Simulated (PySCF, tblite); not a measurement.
# C₆H₁₁FO₂Si: geometry, infrared bands and NMR shifts

Aim: predict the infrared bands and NMR shifts of C₆H₁₁FO₂Si (`CO[C@]1(C(=O)F)C[C@H]([SiH3])C1`).

The runs use tblite 0.8.0 and PySCF 2.14.0, with density-fitted response routines of our own; the level of theory stands in each step. All values are computed, except where a source is named. Atoms are numbered from 0 throughout.

### Step 1. Starting geometry

21 atoms, charge 0, multiplicity 1; geometry from: force field or distance geometry start.

Bonds of the start (Å): C0–O1 1.37, O1–C2 1.40, C2–C3 1.45, C3–O4 1.22, C3–F5 1.37, C2–C6 1.49, C6–C7 1.51, C7–Si8 1.86, C7–C9 1.51, C9–C2 1.50, C0–H10 1.10, C0–H11 1.12, C0–H12 1.14, C6–H13 1.10, C6–H14 1.13, C7–H15 1.13, Si8–H16 1.45, Si8–H17 1.48, Si8–H18 1.48, C9–H19 1.12, C9–H20 1.10.

### Step 2. Relaxing the molecule with GFN2-xTB

The job: settings as JSON, then the geometry in Å.

```
{"job": {"kind": "relax", "xc": "GFN2-xTB", "basis": "xTB"}, "charge": 0, "multiplicity": 1}
C     -2.450100     0.509700    -1.017300
O     -1.373700    -0.264900    -1.355000
C     -0.638800    -0.521400    -0.189000
C     -1.375400    -1.301600     0.784600
O     -2.484400    -1.803100     0.672700
F     -0.778800    -1.541700     1.997600
C      0.019900     0.740800     0.266500
C      1.215900    -0.098800     0.640100
Si     2.800000     0.779800     0.204300
C      0.729700    -1.093900    -0.392000
H     -3.160700     0.078200    -0.304100
H     -3.002300     0.880100    -1.917200
H     -2.091600     1.468200    -0.515000
H     -0.464800     1.290100     1.083100
H      0.228400     1.396000    -0.626300
H      1.212200    -0.522200     1.690700
H      3.372100     0.324100    -1.043800
H      3.740900     0.488400     1.304400
H      2.551900     2.242000     0.197700
H      0.807700    -2.168000    -0.090000
H      1.133000    -0.864800    -1.392300
```

Launch:

```bash
> OMP_NUM_THREADS=1 python probes_run.py task.json out
```

One launch serves the whole session: the jobs run in the order shown.

The program printed:

```text
step      E/eV     max force
  0    -897.78850    4.494
  1    -898.05400    6.340
  2    -898.27036    1.495
  3    -898.35069    0.933
  4    -898.42731    0.505
  5    -898.46651    0.442
  6    -898.49415    0.369
  7    -898.51652    0.316
  8    -898.53728    0.312
  9    -898.55782    0.343
 10    -898.57736    0.300
 11    -898.59519    0.228
 12    -898.61128    0.251
 13    -898.62550    0.307
 14    -898.63877    0.317
 15    -898.65085    0.311
 16    -898.66036    0.203
 17    -898.66774    0.200
 18    -898.67387    0.178
 19    -898.67923    0.170
 20    -898.68479    0.168
 21    -898.69074    0.190
 22    -898.69616    0.141
 23    -898.70047    0.142
 24    -898.70403    0.130
 25    -898.70743    0.158
 26    -898.71070    0.124
 27    -898.71342    0.117
 28    -898.71554    0.092
 29    -898.71740    0.122
 30    -898.71917    0.125
 31    -898.72073    0.088
 32    -898.72193    0.078
 33    -898.72288    0.072
 34    -898.72382    0.074
 35    -898.72490    0.073
 36    -898.72610    0.078
 37    -898.72731    0.081
 38    -898.72842    0.086
 39    -898.72935    0.072
 40    -898.73004    0.051
 41    -898.73057    0.045
 42    -898.73104    0.045
 43    -898.73155    0.056
 44    -898.73213    0.069
 45    -898.73270    0.055
 46    -898.73316    0.047
 47    -898.73349    0.040
 48    -898.73377    0.041
 49    -898.73406    0.037
 50    -898.73439    0.037
 51    -898.73472    0.036
 52    -898.73508    0.049
 53    -898.73551    0.060
 54    -898.73601    0.060
 55    -898.73652    0.046
 56    -898.73697    0.046
 57    -898.73739    0.048
 58    -898.73783    0.048
 59    -898.73826    0.047
 60    -898.73864    0.037
 61    -898.73897    0.039
 62    -898.73933    0.040
 63    -898.73981    0.057
 64    -898.74036    0.060
 65    -898.74082    0.042
 66    -898.74110    0.033
 67    -898.74129    0.029
 68    -898.74150    0.037
 69    -898.74178    0.044
 70    -898.74213    0.043
 71    -898.74252    0.051
 72    -898.74297    0.055
 73    -898.74349    0.055
 74    -898.74403    0.050
 75    -898.74446    0.038
 76    -898.74476    0.039
 77    -898.74498    0.031
 78    -898.74520    0.032
 79    -898.74547    0.042
 80    -898.74575    0.035
 81    -898.74598    0.031
 82    -898.74618    0.035
 83    -898.74639    0.037
 84    -898.74673    0.048
 85    -898.74707    0.041
 86    -898.74744    0.044
 87    -898.74774    0.043
 88    -898.74803    0.038
 89    -898.74831    0.040
 90    -898.74859    0.038
 91    -898.74881    0.028
 92    -898.74899    0.028
 93    -898.74914    0.028
 94    -898.74935    0.026
 95    -898.74955    0.027
 96    -898.74979    0.034
 97    -898.75006    0.042
 98    -898.75042    0.048
 99    -898.75085    0.050
100    -898.75142    0.057
101    -898.75199    0.068
102    -898.75273    0.072
103    -898.75361    0.070
104    -898.75475    0.096
105    -898.75553    0.096
106    -898.75661    0.058
107    -898.75746    0.055
108    -898.75878    0.068
109    -898.76019    0.069
110    -898.76158    0.099
111    -898.76235    0.106
112    -898.76355    0.254
113    -898.76442    0.139
114    -898.76543    0.070
115    -898.76658    0.075
116    -898.76716    0.079
117    -898.76807    0.064
118    -898.76929    0.068
119    -898.77018    0.057
120    -898.77109    0.065
121    -898.77212    0.085
122    -898.77307    0.115
123    -898.77440    0.069
124    -898.77546    0.066
125    -898.77633    0.058
126    -898.77689    0.056
127    -898.77768    0.048
128    -898.77821    0.053
129    -898.77850    0.035
130    -898.77871    0.030
131    -898.77891    0.028
132    -898.77908    0.034
133    -898.77924    0.037
134    -898.77940    0.038
135    -898.77960    0.034
136    -898.77988    0.034
137    -898.78019    0.040
138    -898.78048    0.041
139    -898.78072    0.038
140    -898.78095    0.038
141    -898.78125    0.035
142    -898.78168    0.050
143    -898.78211    0.047
144    -898.78243    0.030
145    -898.78260    0.041
146    -898.78271    0.050
147    -898.78282    0.030
148    -898.78295    0.030
149    -898.78312    0.039
150    -898.78327    0.039
151    -898.78346    0.031
152    -898.78363    0.038
153    -898.78383    0.044
154    -898.78402    0.044
155    -898.78423    0.037
156    -898.78448    0.039
157    -898.78476    0.040
158    -898.78507    0.079
159    -898.78526    0.076
160    -898.78554    0.030
161    -898.78572    0.029
162    -898.78594    0.032
163    -898.78602    0.028
164    -898.78615    0.036
165    -898.78622    0.028
166    -898.78628    0.016
167    -898.78632    0.012
168    -898.78634    0.009
```

Step by step: (not every step is listed)

| step | energy from step 0 (eV) | largest force (eV/Å) |
| --- | --- | --- |
| 0 | 0.0000 | 4.4941 |
| 1 | -0.2655 | 6.3404 |
| 2 | -0.4819 | 1.4947 |
| 3 | -0.5622 | 0.9331 |
| 4 | -0.6388 | 0.5051 |
| 5 | -0.6780 | 0.4416 |
| 6 | -0.7056 | 0.3689 |
| 7 | -0.7280 | 0.3159 |
| 8 | -0.7488 | 0.3117 |
| 23 | -0.9120 | 0.1417 |
| 38 | -0.9399 | 0.0860 |
| 53 | -0.9470 | 0.0600 |
| 68 | -0.9530 | 0.0373 |
| 83 | -0.9579 | 0.0369 |
| 98 | -0.9619 | 0.0476 |
| 113 | -0.9759 | 0.1389 |
| 128 | -0.9897 | 0.0528 |
| 143 | -0.9936 | 0.0474 |
| 158 | -0.9966 | 0.0787 |
| 163 | -0.9975 | 0.0277 |
| 164 | -0.9977 | 0.0359 |
| 165 | -0.9977 | 0.0282 |
| 166 | -0.9978 | 0.0163 |
| 167 | -0.9978 | 0.0120 |
| 168 | -0.9978 | 0.0090 |

Close pairs (by a distance rule), those that changed most:

| bond | before (Å) | after (Å) | change (Å) |
| --- | --- | --- | --- |
| C2–C6 | 1.495 | 1.552 | +0.058 |
| C2–C9 | 1.497 | 1.549 | +0.052 |
| C2–C3 | 1.449 | 1.500 | +0.051 |
| C0–O1 | 1.368 | 1.414 | +0.046 |
| C0–H12 | 1.140 | 1.095 | -0.045 |
| C3–O4 | 1.222 | 1.180 | -0.042 |
| C7–H15 | 1.133 | 1.091 | -0.042 |
| C6–H14 | 1.127 | 1.088 | -0.039 |

The final coordinates are the input of the step that follows.

### Step 3. Vibrational analysis with GFN2-xTB

The job: settings as JSON, then the geometry in Å.

```
{"job": {"kind": "ir", "xc": "GFN2-xTB", "basis": "xTB"}, "charge": 0, "multiplicity": 1}
C     -2.389906     0.487671    -1.355108
O     -1.224712    -0.312162    -1.307094
C     -0.662094    -0.501930    -0.037670
C     -1.565704    -1.278719     0.872607
O     -2.618066    -1.773514     0.673473
F     -1.003654    -1.410298     2.117250
C     -0.013672     0.735459     0.639273
C      1.330359    -0.011936     0.725773
Si     2.854545     0.881343     0.024895
C      0.742301    -1.148902    -0.128997
H     -3.239675    -0.006054    -0.877864
H     -2.601427     0.628952    -2.412826
H     -2.225368     1.462550    -0.884339
H     -0.457420     1.040711     1.585016
H      0.003325     1.582745    -0.043527
H      1.509236    -0.354990     1.745366
H      2.529860     1.350733    -1.322579
H      3.966442    -0.066380    -0.018520
H      3.163444     2.018953     0.891441
H      0.822584    -2.154350     0.278528
H      1.070681    -1.152938    -1.165568
```

The program printed:

```text
mode    cm-1     km/mol
  1      36.0      0.16
  2      40.8      0.34
  3      91.0      0.11
  4     105.0      2.46
  5     138.1      1.55
  6     166.4      2.51
  7     184.6      5.38
  8     224.4      3.91
  9     263.6      0.90
 10     286.6      2.15
 11     355.1      4.21
 12     421.0      8.54
 13     430.2      2.59
 14     514.2     11.13
 15     547.5     64.16
 16     551.7     48.12
 17     627.6     13.97
 18     685.4     15.54
 19     702.5     20.11
 20     764.7    163.09
 21     780.7    428.20
 22     783.4    171.08
 23     815.5     53.86
 24     862.7      2.26
 25     901.6     60.63
 26     965.1    190.25
 27    1018.3     61.51
 28    1034.0     15.87
 29    1046.1     25.12
 30    1064.6      5.80
 31    1072.0     28.52
 32    1089.1     12.01
 33    1130.5      3.63
 34    1158.0     49.14
 35    1171.1     10.78
 36    1223.9      2.33
 37    1228.4      4.90
 38    1246.0      1.04
 39    1248.4     29.70
 40    1274.8      2.73
 41    1402.4      0.79
 42    1457.4      2.50
 43    1465.5      0.91
 44    1469.6      4.06
 45    1481.7      6.81
 46    1859.9    531.87
 47    2272.4    323.12
 48    2275.3    199.51
 49    2287.4    322.43
 50    2931.8     39.89
 51    2968.6     25.81
 52    2975.8     20.72
 53    3005.4     22.56
 54    3010.7      6.29
 55    3012.3     48.78
 56    3024.3     17.59
 57    3033.0     13.36
```

The strongest bands and the atoms that carry them (share of the mass-weighted mode):

| cm⁻¹ | km/mol | atoms |
| --- | --- | --- |
| 765 | 163.1 | H17 49 %, H18 43 % |
| 781 | 428.2 | H16 33 %, H17 29 %, H18 24 % |
| 783 | 171.1 | H16 58 %, H18 25 %, H17 13 % |
| 965 | 190.2 | C3 58 %, F5 12 % |
| 1860 | 531.9 | C3 61 %, O4 39 % |
| 2272 | 323.1 | H16 91 % |
| 2275 | 199.5 | H18 89 % |
| 2287 | 322.4 | H17 95 % |

### Step 4. Nuclear shieldings: PBE0/pcSseg-1

Same as in step 3 but for these lines:

```diff
@@ -1,2 +1,2 @@
-{"job": {"kind": "ir", "xc": "GFN2-xTB", "basis": "xTB"}, "charge": 0, "multiplicity": 1}
+{"job": {"kind": "nmr", "xc": "PBE0", "basis": "pcSseg-1"}, "charge": 0, "multiplicity": 1}
 C     -2.389906     0.487671    -1.355108
```

With the program's defaults for keys left out, this is: GIAO PBE0/pcSseg-1 NMR shielding, non-relativistic, gas phase.

The program printed:

```text
coarse grid: 18224 points
cycle   1  E = -774.0022207475  dE =  1.455e+00  |g| = 1.032e+00  |ddm| = 4.146e+00
cycle   2  E = -773.4950539173  dE =  5.072e-01  |g| = 1.977e+00  |ddm| = 2.016e+00
cycle   3  E = -774.1859384673  dE = -6.909e-01  |g| = 2.784e-01  |ddm| = 1.437e+00
cycle   4  E = -774.1987156814  dE = -1.278e-02  |g| = 1.040e-01  |ddm| = 2.606e-01
cycle   5  E = -774.2004201563  dE = -1.704e-03  |g| = 1.911e-02  |ddm| = 6.497e-02
cycle   6  E = -774.2004921571  dE = -7.200e-05  |g| = 7.060e-03  |ddm| = 2.183e-02
cycle   7  E = -774.2005020390  dE = -9.882e-06  |g| = 1.747e-03  |ddm| = 6.366e-03
final grid: 172288 points
cycle   8  E = -774.2888088285  dE = -3.285e-05  |g| = 1.711e-02  |ddm| = 4.279e-02
cycle   9  E = -774.2886928937  dE =  1.159e-04  |g| = 3.018e-02  |ddm| = 3.302e-02
cycle  10  E = -774.2888636439  dE = -1.708e-04  |g| = 3.604e-03  |ddm| = 2.160e-02
cycle  11  E = -774.2888660494  dE = -2.406e-06  |g| = 4.601e-04  |ddm| = 2.460e-03
cycle  12  E = -774.2888660799  dE = -3.042e-08  |g| = 1.921e-04  |ddm| = 5.508e-04
cycle  13  E = -774.2888660870  dE = -7.177e-09  |g| = 3.980e-05  |ddm| = 1.846e-04
cycle  14  E = -774.2888660873  dE = -2.990e-10  |g| = 1.373e-05  |ddm| = 4.609e-05
converged SCF energy = -774.2888660873

GIAO shielding tensors (ppm)
atom      isotropic    diamagn.    paramagn.     s11        s22        s33       span
  0 C      134.436     245.718    -111.281    106.053    112.064    185.192     79.138
  1 O      277.013     397.643    -120.630    238.391    262.905    329.742     91.351
  2 C      109.431     250.380    -140.949     81.902     98.408    147.984     66.082
  3 C       15.817     253.143    -237.326   -107.091     43.914    110.628    217.719
  4 O     -114.991     399.652    -514.643   -381.731   -229.806    266.564    648.296
  5 F      137.747     480.356    -342.609    -90.270    204.811    298.699    388.969
  6 C      154.063     250.727     -96.664    134.637    156.316    171.235     36.598
  7 C      179.952     254.419     -74.467    170.514    178.686    190.655     20.141
  8 Si     411.393     879.539    -468.146    366.760    402.799    464.620     97.860
  9 C      149.248     248.774     -99.526    128.280    146.176    173.287     45.006
 10 H       27.749      29.733      -1.985     22.388     27.269     33.588     11.199
 11 H       28.118      28.825      -0.707     23.919     25.449     34.985     11.066
 12 H       28.623      30.761      -2.139     24.297     27.356     34.214      9.917
 13 H       29.112      32.291      -3.179     26.650     27.037     33.650      7.000
 14 H       29.551      33.038      -3.486     25.130     30.346     33.178      8.048
 15 H       29.641      31.883      -2.242     25.308     29.020     34.594      9.286
 16 H       27.940      29.205      -1.264     24.318     27.406     32.097      7.779
 17 H       27.761      28.253      -0.492     24.163     25.515     33.604      9.441
 18 H       27.731      28.351      -0.620     24.147     25.545     33.500      9.353
 19 H       28.956      31.272      -2.316     25.943     27.180     33.745      7.802
 20 H       29.430      31.945      -2.515     25.934     29.198     33.156      7.222
```

Run time: 38 s. Hardware: 1 thread of Intel Xeon 6975P-C, shared host; peak memory 1.1 GiB.

Shifts follow as δ = σ(reference) − σ, with reference shieldings (ppm) from runs at the same level and on the same kind of geometry: ¹H TMS 31.72, ¹³C TMS 186.9, ²⁹Si TMS 349.2, ¹⁹F CFCl3 170.9, ¹⁷O H2O 336.1. The references are single molecules in the gas phase, so shifts against H2O, NH3, PH3, H3PO4 or CFCl3 are not on the usual liquid scales and can be off by tens of ppm. Atoms listed in one row are averaged.

| atoms | environment | σ (ppm) | δ (ppm) | δ scaled to CDCl3 |
| --- | --- | --- | --- | --- |
| C3 | carbonyl carbon | 15.8 | 171.1 | 165.1 |
| C2 | fully substituted sp3 carbon bonded to O, α to a carbonyl | 109.4 | 77.5 | 73.7 |
| C0 | methyl carbon bonded to O | 134.4 | 52.5 | 49.3 |
| C6, C9 | sp3 CH2 in a ring | 151.7 | 35.3 | 32.5 |
| C7 | sp3 CH bonded to Si | 180.0 | 7.0 | 4.9 |
| H16, H17, H18 | hydrogen on a silicon bonded to C | 27.81 | 3.91 | – |
| H10, H11, H12 | hydrogen on a methyl carbon bonded to O | 28.16 | 3.55 | 3.46 |
| H13, H19 | hydrogen on an sp3 CH2 in a ring | 29.03 | 2.68 | 2.63 |
| H14, H20 | hydrogen on an sp3 CH2 in a ring | 29.49 | 2.23 | 2.20 |
| H15 | hydrogen on an sp3 CH bonded to Si | 29.64 | 2.08 | 2.06 |
| O4 | carbonyl oxygen | -115.0 | 451.1 | – |
| O1 | ether oxygen | 277.0 | 59.1 | – |
| F5 | fluorine bonded to C | 137.7 | 33.2 | – |
| Si8 | silicon bonded to C, 3 H | 411.4 | -62.2 | – |

The scaled column applies a straight-line fit of computed shieldings to shifts measured in CDCl3, and one for carbons that bear F (root-mean-square error 0.16 ppm for H, 1.9 ppm for C).

The run also stored atomic charges by several schemes (e):

| atoms | Mulliken | IAO | Hirshfeld | ESP fit |
| --- | --- | --- | --- | --- |
| C0 | -0.03 | -0.21 | -0.05 | -0.15 |
| O1 | -0.49 | -0.38 | -0.13 | -0.40 |
| C2 | -0.24 | 0.16 | 0.08 | 0.45 |
| C3 | 0.64 | 0.59 | 0.24 | 0.58 |
| O4 | -0.33 | -0.37 | -0.21 | -0.42 |
| F5 | -0.28 | -0.30 | -0.08 | -0.24 |
| C6, C9 | -0.02 | -0.27 | -0.08 | -0.45 |
| C7 | -0.55 | -0.38 | -0.12 | 0.07 |
| Si8 | 0.52 | 0.60 | 0.31 | 0.29 |

Mayer bond orders: C0–O1 0.91, O1–C2 0.95, C2–C3 0.90, C3–O4 2.09, C3–F5 0.93, C2–C6 0.97, C6–C7 1.01, C7–Si8 0.88, C7–C9 1.01, C9–C2 0.98.

Ring of atoms C2, C6, C7, C9: NICS(0) 0.5, NICS(1) -0.2, NICS(1)zz 2.1 ppm (means of both faces).

The two faces differ (NICS(1)zz -0.8 and 5.1 ppm).

### Step 5. Outcome

```
                                                               quantity                             value
                              strongest single infrared mode (GFN2-xTB)             1860 cm⁻¹, 532 km/mol
                                           zero-point energy (GFN2-xTB)                     97.5 kcal/mol
¹³C shifts against TMS (PBE0/pcSseg-1, means over atoms taken as alike)  171.1, 77.5, 52.5, 35.3, 7.0 ppm
 ¹H shifts against TMS (PBE0/pcSseg-1, means over atoms taken as alike)  3.91, 3.55, 2.68, 2.23, 2.08 ppm
                                 ¹⁷O shifts against H2O (PBE0/pcSseg-1)                   451.1, 59.1 ppm
                               ¹⁹F shifts against CFCl3 (PBE0/pcSseg-1)                          33.2 ppm
                                ²⁹Si shifts against TMS (PBE0/pcSseg-1)                         -62.2 ppm
```

The optimisation took 168 steps and gained 0.998 eV; among the close pairs (by a distance rule), C2–C6 changed most, from 1.495 to 1.552 Å. No mode is imaginary among the 57: a minimum at this level. The strongest single mode, at 1860 cm⁻¹, moves mainly C3 and O4. Unscaled tight-binding wavenumbers are off by several per cent, some by more. Its intensities can rank the bands wrongly. At PBE0/pcSseg-1: Shielding is most anisotropic at O4 (span 648 ppm, paramagnetic term -515 ppm).
